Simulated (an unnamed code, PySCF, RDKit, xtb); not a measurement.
# GeBr3F: which of the isomers drawn lies lowest?, part 2 of 2

A sample of isomers of GeBr3F is drawn. Aim: find which of them has the lowest free energy at 298.15 K, then its properties. The sample is small against all isomers, and the most stable one of this formula need not be in it. One structure proposed beforehand is put among the starts (marked given), to see whether the search confirms or beats it.

xtb, the unnamed code and PySCF; isolated molecules. Earlier steps stand in the parts before.

## Step 14: Electronic excitations (TD-CAM-B3LYP/def2-SVPD)

An in-house driver calls PySCF's response routines at TD-CAM-B3LYP/def2-SVPD; it has no typed input.

The program printed:

```text
coarse grid: 34712 points
cycle   1  E = -9898.5620747495  dE = -3.246e+00  |g| = 8.301e-01  |ddm| = 3.244e+00
cycle   2  E = -9898.4583735847  dE =  1.037e-01  |g| = 1.185e+00  |ddm| = 2.443e+00
cycle   3  E = -9898.6916844983  dE = -2.333e-01  |g| = 1.019e-01  |ddm| = 1.250e+00
cycle   4  E = -9898.6930972608  dE = -1.413e-03  |g| = 3.979e-02  |ddm| = 1.431e-01
cycle   5  E = -9898.6933616759  dE = -2.644e-04  |g| = 8.491e-03  |ddm| = 3.756e-02
cycle   6  E = -9898.6933727543  dE = -1.108e-05  |g| = 1.605e-03  |ddm| = 1.215e-02
cycle   7  E = -9898.6933735975  dE = -8.432e-07  |g| = 3.845e-04  |ddm| = 3.314e-03
final grid: 63864 points
cycle   8  E = -9898.6933853889  dE = -1.125e-07  |g| = 3.436e-04  |ddm| = 1.527e-03
cycle   9  E = -9898.6933853862  dE =  2.699e-09  |g| = 3.874e-04  |ddm| = 6.961e-04
cycle  10  E = -9898.6933854074  dE = -2.114e-08  |g| = 5.623e-05  |ddm| = 3.382e-04
cycle  11  E = -9898.6933854079  dE = -5.002e-10  |g| = 1.321e-05  |ddm| = 5.035e-05
converged SCF energy = -9898.6933854079

Static polarisability (au): isotropic 92.627, principal 73.565 102.157 102.161

Singlet excitations
state   eV       nm        f      main configurations
  1   5.0590    245.1   0.00000   H->L 0.96
  2   5.3154    233.3   0.01577   H-1->L 0.93
  3   5.3154    233.3   0.01577   H-2->L 0.93
  4   5.7559    215.4   0.03995   H-3->L 0.90
  5   5.7560    215.4   0.03997   H-4->L 0.90
  6   5.9100    209.8   0.01493   H-5->L 0.94
  7   7.5027    165.3   0.09028   H-7->L 0.70, H->L+2 0.13
  8   7.5027    165.3   0.09028   H-6->L 0.70, H->L+3 0.13

Triplet excitations (Tamm-Dancoff, eV): 4.6409 4.8438 4.8438
```

The roots found:

```tsv
excited state	energy (eV)	strength
1	5.059	0.0000
2	5.315	0.0158
3	5.315	0.0158
4	5.756	0.0399
5	5.756	0.0400
6	5.910	0.0149
7	7.503	0.0903
8	7.503	0.0903
```

## Step 15: NMR shieldings (GIAO PBE0/pcSseg-1)

An in-house driver calls PySCF's response routines at GIAO PBE0/pcSseg-1; it has no typed input.

The program printed:

```text
coarse grid: 34712 points
cycle   1  E = -9897.0182469538  dE = -3.695e+00  |g| = 1.619e+00  |ddm| = 2.932e+00
cycle   2  E = -9896.7624689525  dE =  2.558e-01  |g| = 1.784e+00  |ddm| = 1.889e+00
cycle   3  E = -9897.1447496179  dE = -3.823e-01  |g| = 5.207e-01  |ddm| = 1.478e+00
cycle   4  E = -9897.1843664840  dE = -3.962e-02  |g| = 1.008e-01  |ddm| = 3.340e-01
cycle   5  E = -9897.1851802432  dE = -8.138e-04  |g| = 3.258e-02  |ddm| = 6.956e-02
cycle   6  E = -9897.1853337775  dE = -1.535e-04  |g| = 8.494e-03  |ddm| = 3.159e-02
cycle   7  E = -9897.1853462253  dE = -1.245e-05  |g| = 1.456e-03  |ddm| = 9.532e-03
cycle   8  E = -9897.1853467973  dE = -5.721e-07  |g| = 2.571e-04  |ddm| = 1.964e-03
final grid: 63864 points
cycle   9  E = -9897.1853453093  dE = -4.859e-08  |g| = 4.919e-04  |ddm| = 9.957e-04
cycle  10  E = -9897.1853452323  dE =  7.700e-08  |g| = 8.068e-04  |ddm| = 1.137e-03
cycle  11  E = -9897.1853453611  dE = -1.288e-07  |g| = 3.886e-05  |ddm| = 6.757e-04
cycle  12  E = -9897.1853453614  dE = -2.510e-10  |g| = 1.308e-05  |ddm| = 4.061e-05
converged SCF energy = -9897.1853453614

GIAO shielding tensors (ppm)
atom      isotropic    diamagn.    paramagn.     s11        s22        s33       span
  0 Br    2102.124    3123.178   -1021.055   1701.126   1788.041   2817.204   1116.079
  1 Br    2102.139    3123.155   -1021.016   1701.204   1787.989   2817.224   1116.020
  2 Br    2102.125    3123.156   -1021.031   1701.160   1787.999   2817.217   1116.057
  3 F      231.336     474.562    -243.225    182.539    182.563    328.907    146.367
  4 Ge    1169.414    2751.177   -1581.763   1114.260   1196.976   1197.007     82.747
```

Isotropic shieldings, averaged over atoms that the bond graph makes equivalent (absolute, not shifts; non-relativistic, which misses 10 ppm and more beside bromine and heavier atoms):

```tsv
atoms	shielding (ppm)
Br1, Br2, Br3	2102.1
F4	231.3
Ge5	1169.4
```

## Step 16: The cation at the same geometry (PBE0/def2-SVPD)

The input, input.yaml:

```yaml
crystal:
  periodic: [false, false, false]
  atoms:
    - {symbol: Br, position_ang: [-1.302471, 1.375622, 1.180819]}
    - {symbol: Br, position_ang: [-0.956665, -0.703887, -1.921533]}
    - {symbol: Br, position_ang: [2.085016, 0.800731, -0.323481]}
    - {symbol: F, position_ang: [0.207134, -1.479716, 0.995539]}
    - {symbol: Ge, position_ang: [0.016985, -0.066350, 0.027057]}
basis:
  gaussian: {orbitals: def2-SVPD}
hamiltonian: {xc: {name: PBE0}}
total_charge: 1
magnetization: {spin_polarized: true, initial_magnetization: 1}
```

On the command line:

```bash
$ dft run input.yaml --threads 2 --pin off --max-ram 6090MiB --events-out events.jsonl --progress --plain --runs-dir runs
```

The program printed:

```text
Warning: RAYON_NUM_THREADS=2 ignored (pool sized by the plan → 2); use --threads N
Functional definition: PBE0
  name "PBE0"
  parameter a = 0.25
  parameter kappa = 0.804
  parameter beta = 0.06672455060314922
  exchange = (1 - a)*pbe_x(kappa = kappa, mu = beta*pi^2/3) + a*exact_x
  correlation = pbe_c(beta = beta)
1760 factors; integrals over basis functions are off by at most 3.2e-4 eV
mean field evaluation 1: about -269294.2684 eV, gradient 4.0e1 eV
mean field evaluation 2: about -269238.4200 eV, gradient 1.2e2 eV
mean field evaluation 4: about -269299.4359 eV, gradient 7.3e0 eV
mean field evaluation 8: about -269299.5949 eV, gradient 4.3e-1 eV
mean field evaluation 16: about -269299.6240 eV, gradient 1.9e-3 eV
mean field evaluation 32: about -269299.6240 eV, gradient 5.7e-5 eV
mean field -269299.62397248 eV, -9896.5786431472 hartree, gradient 1.0e-5 eV, S^2 0.754786; 6 other end points of the search recorded, 0 dependent functions left out
reference -269299.62404150 eV, -9896.5786456840 hartree; 73, 72 occupied and 111, 112 virtual orbitals, 1760 factors
Total energy: -269299.62404150 eV, -9896.5786456840 hartree
```

Run time: 53 s. Hardware: 2 threads of Arm Neoverse V1, shared host; peak memory 1.2 GiB.

Difference from the parent: 10.88 eV.

## Step 17: The anion at the same geometry (PBE0/def2-SVPD)

The input, input.yaml:

```yaml
crystal:
  periodic: [false, false, false]
  atoms:
    - symbol: Br
      position_ang: [-1.302471, 1.375622, 1.180819]
    - symbol: Br
      position_ang: [-0.956665, -0.703887, -1.921533]
    - symbol: Br
      position_ang: [2.085016, 0.800731, -0.323481]
    - symbol: F
      position_ang: [0.207134, -1.479716, 0.995539]
    - symbol: Ge
      position_ang: [0.016985, -0.066350, 0.027057]
basis:
  gaussian:
    orbitals: def2-SVPD
total_charge: -1
scf:
  lower_state_search: "off"
hamiltonian:
  xc: pbe0
magnetization:
  spin_polarized: true
  initial_magnetization: 1
```

On the command line:

```bash
$ dft run input.yaml --threads 2 --pin off --max-ram 6090MiB --events-out events.jsonl --progress --plain --runs-dir runs
```

The program printed, cut to the lines that bear on the results:

```text
Warning: RAYON_NUM_THREADS=2 ignored (pool sized by the plan → 2); use --threads N
Functional definition: PBE0
  name "PBE0"
[...]
1760 factors; integrals over basis functions are off by at most 3.2e-4 eV
[...]
mean field -269311.65480097 eV, -9897.0207679397 hartree, gradient 8.4e-6 eV, S^2 0.752160; 0 other end points of the search recorded, 0 dependent functions left out
reference -269311.65483537 eV, -9897.0207692037 hartree; 74, 73 occupied and 110, 111 virtual orbitals, 1760 factors
Total energy: -269311.65483537 eV, -9897.0207692037 hartree
Checks for a lower state left out: stability, starts, cluster_reference, orbital_swaps, neighbouring_geometries, increment
```

Run time: 12 s. Hardware: 2 threads of Arm Neoverse V1, shared host; peak memory 0.86 GiB.

Parent less the species with the added electron: 1.15 eV.

## Step 18: The triplet at the same geometry (PBE0/def2-SVPD)

The input, input.yaml:

```yaml
crystal:
  periodic: [false, false, false]
  atoms:
    - {symbol: Br, position_ang: [-1.302471, 1.375622, 1.180819]}
    - {symbol: Br, position_ang: [-0.956665, -0.703887, -1.921533]}
    - {symbol: Br, position_ang: [2.085016, 0.800731, -0.323481]}
    - {symbol: F, position_ang: [0.207134, -1.479716, 0.995539]}
    - {symbol: Ge, position_ang: [0.016985, -0.066350, 0.027057]}
basis:
  gaussian: {orbitals: def2-SVPD}
magnetization: {spin_polarized: true, initial_magnetization: 2}
hamiltonian: {xc: pbe0}
```

On the command line:

```bash
$ dft run input.yaml --threads 2 --pin off --max-ram 6090MiB --events-out events.jsonl --progress --plain --runs-dir runs
```

The program printed, cut to the lines that bear on the results:

```text
Warning: RAYON_NUM_THREADS=2 ignored (pool sized by the plan → 2); use --threads N
Functional definition: PBE0
  name "PBE0"
[...]
1760 factors; integrals over basis functions are off by at most 3.2e-4 eV
[...]
mean field -269305.86809216 eV, -9896.8081103131 hartree, gradient 1.1e-5 eV, S^2 2.006112; 8 other end points of the search recorded, 0 dependent functions left out
reference -269305.86813396 eV, -9896.8081118494 hartree; 74, 72 occupied and 110, 112 virtual orbitals, 1760 factors
Total energy: -269305.86813396 eV, -9896.8081118494 hartree
```

Wall time 77 s (2 threads of Arm Neoverse V1, shared host); peak memory 1.3 GiB.

It lies 4.64 eV above the singlet.

## Step 19: Summary of results

This closing draws on all 2 parts.

| quantity | value |
| --- | --- |
| lowest structure found | [F][Ge]([Br])([Br])[Br], singlet |
| next finalist | [F][Ge@TB18]([Br])([Br])[Br], triplet, 76.3 kcal/mol higher in G |
| share at equilibrium, among the finalists | 100.0 % |
| funnel | 2 starts, 1 minima at GFN2-xTB from these starts (2 with those found later), 2 screening runs, 2 relaxed, 2 ranked |
| dipole moment (PBE0/def2-SVPD) | 1.26 D |
| HOMO energy (PBE0/def2-SVPD) | -9.00 eV |
| LUMO energy (PBE0/def2-SVPD) | -2.83 eV |
| HOMO–LUMO gap (PBE0/def2-SVPD) | 6.17 eV |
| lowest excitation (TD-CAM-B3LYP/def2-SVPD) | 5.06 eV (f = 0.000) |
| lowest triplet excitation, same level, Tamm-Dancoff | 4.64 eV |
| vertical ionisation energy | 10.88 eV |
| vertical electron affinity | 1.15 eV |
| vertical triplet less singlet | +4.64 eV |

The lowest structure found is `[F][Ge]([Br])([Br])[Br]`. Among the finalists first place is clear (76.3 kcal/mol); structures outside the list aren't covered. All structures in one piece share one bonding pattern, so no isomers were compared. The structure proposed beforehand is the winner, but it had no rival of another bonding pattern. Lowest found is not proven lowest: the search is finite, and each finalist counts with one conformer. Only 1 drawn pattern was tried, so whole families of isomers are missing, and the result ranks this sample alone.
